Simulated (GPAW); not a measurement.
DyAgB4F16:

```
CELL_PARAMETERS angstrom
5.40539 -0.12478 -0.02960
0.15132 6.87214 0.16225
0.52959 1.25889 9.42097
ATOMIC_POSITIONS crystal
Dy 0.51926 0.02752 0.47238
Ag 0.00308 0.96247 0.98684
B 0.98119 0.21513 0.31959
B 0.55178 0.22688 0.79930
B 0.47337 0.81347 0.22481
B 0.99486 0.73882 0.66272
F 0.19674 0.24063 0.39809
F 0.91781 0.00730 0.35012
F 0.01586 0.28058 0.17896
F 0.77162 0.30239 0.38449
F 0.47614 0.41013 0.81522
F 0.80733 0.19785 0.81155
F 0.42093 0.07423 0.88754
F 0.50163 0.19842 0.64733
F 0.25481 0.75420 0.17645
F 0.46718 0.02640 0.22928
F 0.49267 0.73816 0.37648
F 0.68047 0.76644 0.14835
F 0.00443 0.57478 0.60200
F 0.19811 0.87672 0.59928
F 0.00419 0.71679 0.80764
F 0.76655 0.85071 0.62158
```

The cell was built by a generator and needn't be a form met in nature.

Base run:

```yaml
Program: GPAW 26.7.0
Functional: PBE
Potentials_or_basis: GPAW PAW data sets (gpaw-data 1.2.1)
Cutoff: 800 eV
Basis: pw
k_mesh: 4 × 3 × 2
Occupations: fermi-dirac, width 0.05 eV
Spin: collinear spin, ferromagnetic start
Starting_moments: "[5.0, 0.0, 0.0, 0.0, 0.0, 0.0, 0.0, 0.0, 0.0, 0.0, 0.0, 0.0, 0.0, 0.0, 0.0, 0.0, 0.0, 0.0, 0.0, 0.0, 0.0, 0.0] μB"
```

Its results: band gap on the k mesh 0.09 eV, direct; pressure -0.6 GPa; net moment 4.98 μB per cell; site moments Dy +4.87; Ag +0.00; B +0.00, -0.00; F +0.00, +0.01 μB; largest force 0.342 eV/Å.

Task: The run is repeated on the same cell with these changes: hubbard terms from none to Dy f U = 4 eV. What comes out?

Result: Band gap on the k mesh 1.61 eV, direct; pressure -0.6 GPa; net moment 5.00 μB per cell; site moments Dy +4.94; Ag +0.00; B +0.00, -0.00; F +0.00, -0.00 μB; largest force 0.299 eV/Å.

The U term pushes filled and empty states of the shell apart.

Caveats: one-centre terms of the f shell are cut off; the magnetic or orbital state may not be the lowest; spin-orbit coupling is left out, which moves the levels of the heavy elements; an odd mesh through Γ misses points on the zone boundary, where band edges often lie (some runs); without U or exact exchange the f levels are misplaced, which can close gaps and shift moments and volumes (some runs).

Wall-clock times with 22 atoms in the input: PBE single point, 25 min on 4 MPI ranks of AMD EPYC 7R43 (Zen 3); PBE+U band structure, 34 min on 4 MPI ranks of Intel Xeon 6975P-C (Granite Rapids). This isn't a like-for-like benchmark. The hosts were shared, so the times are rough.
